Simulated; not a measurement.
**K+ + BrNa (KNaBr+): an exchange reaction of three atoms**

A grid of calculations on K+ + BrNa (the system K + BrNa), charge +1, to see where the energy is lowest and how it rises around there.

Computed with an electronic-structure code. Level: RKS PBE-D4/def2-TZVPD.

### Step 1. The part K+ alone, at the geometry typed

The input, input.yaml:

```yaml
crystal:
  periodic: [false, false, false]
  atoms:
    - { symbol: K, position_ang: [0.0, 0.0, 0.0] }
total_charge: 1
basis:
  gaussian: { orbitals: def2-TZVPD }
hamiltonian:
  xc: pbe
```

On the command line:

```
dft run input.yaml --threads 1 --pin off --max-ram 2560MiB --backend cpu --events-out ev --progress --plain --runs-dir out
```

What it wrote:

```text
Warning: RAYON_NUM_THREADS=1 ignored (pool sized by the plan → 1); use --threads N
Engine: dft, aarch64-unknown-linux-gnu
Functional definition: PBE
  parameter kappa = 0.804
  parameter beta = 0.06672455060314922
  exchange = pbe_x(kappa = kappa, mu = beta*pi^2/3)
  correlation = pbe_c(beta = beta)
286 factors; their error is unknown
mean field evaluation 1: about -16313.9898 eV, gradient 1.3e0 eV
mean field evaluation 2: about -16313.9919 eV, gradient 8.9e-1 eV
mean field evaluation 4: about -16313.9836 eV, gradient 1.8e-2 eV
mean field evaluation 8: about -16313.9836 eV, gradient 9.7e-6 eV
mean field -16313.98360915 eV, -599.5278396209 hartree, gradient 9.7e-6 eV, S^2 0.000000; 0 other end points of the search recorded, 0 dependent functions left out
reference -16313.98363917 eV, -599.5278407242 hartree; 9, 9 occupied and 27, 27 virtual orbitals, 286 factors
Total energy: -16313.98363917 eV, -599.5278407242 hartree
```

Wall time 0.38 s (1 thread of Arm Neoverse V2, shared host); peak memory 0.076 GiB.

### Step 2. Reference run: NaBr, relaxed

The input, input.yaml:

```yaml
crystal:
  periodic: [false, false, false]
  atoms:
    - { symbol: Br, position_ang: [0.0, 0.0, 0.0] }
    - { symbol: Na, position_ang: [2.86, 0.0, 0.0] }
basis:
  gaussian: { orbitals: def2-TZVPD }
hamiltonian:
  xc: pbe
  dispersion: d4
output:
  forces: true
relax:
  f_tol: 0.003
  max_steps: 120
```

On the command line:

```
dft run input.yaml --threads 1 --pin off --max-ram 2560MiB --backend cpu --events-out ev --progress --plain --runs-dir out
```

What it wrote (excerpt; [...] marks lines left out):

```text
Warning: RAYON_NUM_THREADS=1 ignored (pool sized by the plan → 1); use --threads N
[...]
Functional definition: PBE
[...]
738 factors; their error is unknown
[...]
mean field -74450.63730456 eV, -2736.0104564880 hartree, gradient 2.0e-5 eV, S^2 0.000000; 0 other end points of the search recorded, 0 dependent functions left out
[...]
reference -74450.63735424 eV, -2736.0104583139 hartree; 23, 23 occupied and 69, 69 virtual orbitals, 738 factors
relax step   1: F+E_penalty+E_count = -74450.65609436 eV  Δ(F+E_penalty+E_count) = +0.000e0 eV  max|allowed force component| = 1.020e0 eV/Å  Δτ_max = 0.0000 Å  (27 SCF iters, accepted)
[...]
relax step   6: F+E_penalty+E_count = -74450.86821108 eV  Δ(F+E_penalty+E_count) = -4.558e-4 eV  max|allowed force component| = 7.255e-3 eV/Å  Δτ_max = 0.0072 Å  (30 SCF iters, accepted)
[...]
relax step   7: F+E_penalty+E_count = -74450.86821597 eV  Δ(F+E_penalty+E_count) = -4.887e-6 eV  max|allowed force component| = 2.067e-4 eV/Å  Δτ_max = 0.0007 Å  (19 SCF iters, accepted)
738 factors; their error is unknown
[...]
mean field -74450.84973299 eV, -2736.0182630890 hartree, gradient 3.6e-5 eV, S^2 0.000000; 1 other end points of the search recorded, 0 dependent functions left out
[...]
reference -74450.84978206 eV, -2736.0182648921 hartree; 23, 23 occupied and 69, 69 virtual orbitals, 738 factors
Total energy: -74450.86826504 eV, -2736.0189441291 hartree
Atom 0 at     0.170479    -0.000000     0.000000 Å, force    -0.000207     0.000000     0.000000 eV/Å
Atom 1 at     2.689521     0.000000    -0.000000 Å, force     0.000207     0.000000     0.000000 eV/Å
Dipole moment:     1.797858     0.000000    -0.000000 e Å
```

Run time: 16 s. Hardware: 1 thread of Arm Neoverse V2, shared host; peak memory 0.14 GiB.

Step by step: (the energy doesn't fall at every step)

| step | energy from step 1 (eV) | largest force component (eV/Å) |
| --- | --- | --- |
| 1 | 0.0000 | 1.0202 |
| 2 | -0.1332 | 0.7345 |
| 3 | -0.0844 | 1.5057 |
| 4 | -0.2096 | 0.1573 |
| 5 | -0.2117 | 0.0717 |
| 6 | -0.2121 | 0.0073 |
| 7 | -0.2121 | 0.0002 |

The bond:

| bond | before (Å) | after (Å) | change (Å) |
| --- | --- | --- | --- |
| Br1–Na2 | 2.860 | 2.519 | -0.341 |

### Step 3. The grid

First coordinate, distance K1–Br2: 17 values from 2.584 to 4.984 Å. Second coordinate, distance Br2–Na3: 17 values from 2.288 to 4.688 Å.

Nothing else is relaxed (the angle K1–Br2–Na3 is fixed at 180 degrees). Energies count from K with charge +1 far from the relaxed BrNa (each part in its own basis). Points are written as (first, second).

Below, 3 of the grid's runs; all are launched alike.

### Step 4. Grid point (2.856 Å, 2.560 Å)

The input, input.yaml:

```yaml
crystal:
  periodic: [false, false, false]
  atoms:
    - { symbol: K, position_ang: [-2.856, 0.0, 0.0] }
    - { symbol: Br, position_ang: [0.0, 0.0, 0.0] }
    - { symbol: Na, position_ang: [2.56, 0.0, 0.0] }
total_charge: 1
basis:
  gaussian: { orbitals: def2-TZVPD }
hamiltonian:
  xc: pbe
  dispersion: d4
output:
  forces: true
```

On the command line:

```
dft run input.yaml --threads 1 --pin off --max-ram 2560MiB --backend cpu --events-out ev --progress --plain --runs-dir out
```

What it wrote (excerpt; [...] marks lines left out):

```text
Warning: RAYON_NUM_THREADS=1 ignored (pool sized by the plan → 1); use --threads N
[...]
Functional definition: PBE
[...]
1068 factors; their error is unknown
[...]
mean field -90766.26140838 eV, -3335.5985831761 hartree, gradient 5.6e-5 eV, S^2 0.000000; 0 other end points of the search recorded, 0 dependent functions left out
[...]
reference -90766.26147961 eV, -3335.5985857938 hartree; 32, 32 occupied and 96, 96 virtual orbitals, 1068 factors
Total energy: -90766.30789591 eV, -3335.6002915615 hartree
Atom 0 at    -2.856000     0.000000     0.000000 Å, force    -0.497380     0.000000    -0.000000 eV/Å
Atom 1 at     0.000000     0.000000     0.000000 Å, force     0.262961    -0.000000     0.000000 eV/Å
Atom 2 at     2.560000     0.000000     0.000000 Å, force     0.234420     0.000000    -0.000000 eV/Å
Dipole moment:     0.037010     0.000000    -0.000000 e Å
```

Run time: 4.7 s. Hardware: 1 thread of Arm Neoverse V2, shared host; peak memory 0.17 GiB.

On the map this point reads −140 kJ/mol.

### Step 5. Point (4.791 Å, 4.306 Å)

The input, input.yaml:

```yaml
crystal:
  periodic: [false, false, false]
  atoms:
    - { symbol: K, position_ang: [-4.791, 0.0, 0.0] }
    - { symbol: Br, position_ang: [0.0, 0.0, 0.0] }
    - { symbol: Na, position_ang: [4.306, 0.0, 0.0] }
total_charge: 1
basis:
  gaussian: { orbitals: def2-TZVPD }
hamiltonian:
  xc: pbe
  dispersion: d4
output:
  forces: true
```

On the command line:

```
dft run input.yaml --threads 1 --pin off --max-ram 2560MiB --backend cpu --events-out ev --progress --plain --runs-dir out
```

What it wrote (excerpt; [...] marks lines left out):

```text
Warning: RAYON_NUM_THREADS=1 ignored (pool sized by the plan → 1); use --threads N
[...]
Functional definition: PBE
[...]
1068 factors; their error is unknown
[...]
mean field -90764.20569198 eV, -3335.5230369922 hartree, gradient 1.1e-5 eV, S^2 0.000000; 0 other end points of the search recorded, 0 dependent functions left out
[...]
reference -90764.20575601 eV, -3335.5230393451 hartree; 32, 32 occupied and 96, 96 virtual orbitals, 1068 factors
Total energy: -90764.28150015 eV, -3335.5258228910 hartree
Atom 0 at    -4.791000     0.000000     0.000000 Å, force     0.465881     0.000000    -0.000000 eV/Å
Atom 1 at     0.000000     0.000000     0.000000 Å, force     0.209944     0.000000     0.000000 eV/Å
Atom 2 at     4.306000     0.000000     0.000000 Å, force    -0.675825     0.000000    -0.000000 eV/Å
Dipole moment:    -0.092937    -0.000000    -0.000000 e Å
```

Run time: 4.7 s. Hardware: 1 thread of Arm Neoverse V2, shared host; peak memory 0.16 GiB.

Energy on the map's scale: 55 kJ/mol.

### Step 6. Grid point (2.980 Å, 2.560 Å)

The input, input.yaml:

```yaml
crystal:
  periodic: [false, false, false]
  atoms:
    - { symbol: K, position_ang: [-2.98, 0.0, 0.0] }
    - { symbol: Br, position_ang: [0.0, 0.0, 0.0] }
    - { symbol: Na, position_ang: [2.56, 0.0, 0.0] }
total_charge: 1
basis:
  gaussian: { orbitals: def2-TZVPD }
hamiltonian:
  xc: pbe
  dispersion: d4
output:
  forces: true
```

On the command line:

```
dft run input.yaml --threads 1 --pin off --max-ram 2560MiB --backend cpu --events-out ev --progress --plain --runs-dir out
```

What it wrote (excerpt; [...] marks lines left out):

```text
Warning: RAYON_NUM_THREADS=1 ignored (pool sized by the plan → 1); use --threads N
[...]
Functional definition: PBE
[...]
1068 factors; their error is unknown
[...]
mean field -90766.29634112 eV, -3335.5998669308 hartree, gradient 4.9e-5 eV, S^2 0.000000; 0 other end points of the search recorded, 0 dependent functions left out
[...]
reference -90766.29641255 eV, -3335.5998695559 hartree; 32, 32 occupied and 96, 96 virtual orbitals, 1068 factors
Total energy: -90766.34221245 eV, -3335.6015526710 hartree
Atom 0 at    -2.980000     0.000000     0.000000 Å, force    -0.086164     0.000000     0.000000 eV/Å
Atom 1 at     0.000000     0.000000     0.000000 Å, force    -0.127171    -0.000000    -0.000000 eV/Å
Atom 2 at     2.560000     0.000000     0.000000 Å, force     0.213335     0.000000     0.000000 eV/Å
Dipole moment:    -0.063647    -0.000000    -0.000000 e Å
```

It took 5.1 s on 1 thread of Arm Neoverse V2, shared host; peak memory 0.17 GiB.

That is −144 kJ/mol from the zero.

### Step 7. Energy over the grid

289 points were computed. Energies in kJ/mol, from K with charge +1 far from the relaxed BrNa (each part in its own basis); the table lists every other line.

```tsv
distance Br2–Na3 (Å) ↓, distance K1–Br2 (Å) →	2.584	2.745	2.980	3.255	3.559	3.887	4.235	4.602	4.984
4.688	3	−19	−25	−14	6	26	47	68	86
4.306	−13	−36	−42	−32	−14	5	26	46	63
3.939	−33	−56	−63	−54	−36	−19	1	20	36
3.591	−55	−78	−86	−78	−62	−46	−27	−9	7
3.263	−76	−100	−109	−102	−87	−71	−54	−37	−23
2.959	−96	−120	−130	−124	−110	−96	−80	−64	−50
2.684	−108	−133	−143	−138	−125	−112	−97	−82	−69
2.449	−101	−126	−138	−134	−122	−110	−95	−81	−69
2.288	−76	−102	−115	−111	−100	−88	−74	−60	−49
```

On the same grid, largest force on an atom (eV/Å):

```
distance Br2–Na3 (Å) ↓, distance K1–Br2 (Å) →  2.584  2.745  2.980  3.255  3.559  3.887  4.235  4.602  4.984
                                        4.688   2.50   1.23   0.42   0.60   0.68   0.63   0.63   0.53   0.55
                                        4.306   2.62   1.36   0.53   0.56   0.65   0.61   0.64   0.67   0.69
                                        3.939   2.75   1.50   0.64   0.67   0.71   0.74   0.77   0.80   0.83
                                        3.591   2.86   1.62   0.74   0.77   0.80   0.85   0.88   0.91   0.94
                                        3.263   2.85   1.61   0.70   0.73   0.77   0.80   0.85   0.89   0.92
                                        2.959   2.87   1.64   0.71   0.72   0.76   0.79   0.83   0.87   0.90
                                        2.684   2.45   1.22   0.30   0.37   0.46   0.42   0.45   0.42   0.44
                                        2.449   2.34   1.07   0.84   1.13   1.18   1.10   1.12   1.02   0.93
                                        2.288   2.44   2.38   2.33   2.60   2.65   2.58   2.60   2.52   2.43
```

### Step 8. What came out

| quantity | value |
| --- | --- |
| lowest point | (2.980 Å, 2.560 Å), −144 kJ/mol |
| highest computed point | (4.984 Å, 4.688 Å), 230 kJ/mol above the lowest |
| largest force on an atom (eV/Å) | 0.21 at (2.980 Å, 2.560 Å) to 2.90 at (2.584 Å, 3.107 Å); 0.21 at the lowest point |
| time for the whole task | 27 min on 1 thread, shared host |

**Reading.** The lowest computed point is at (2.980 Å, 2.560 Å), −144 kJ/mol from K with charge +1 far from the relaxed BrNa (each part in its own basis). The grid shows no well of another kind. The highest computed point, (4.984 Å, 4.688 Å), lies 230 kJ/mol above the lowest. Round the minimum the two coordinates are nearly uncoupled. 
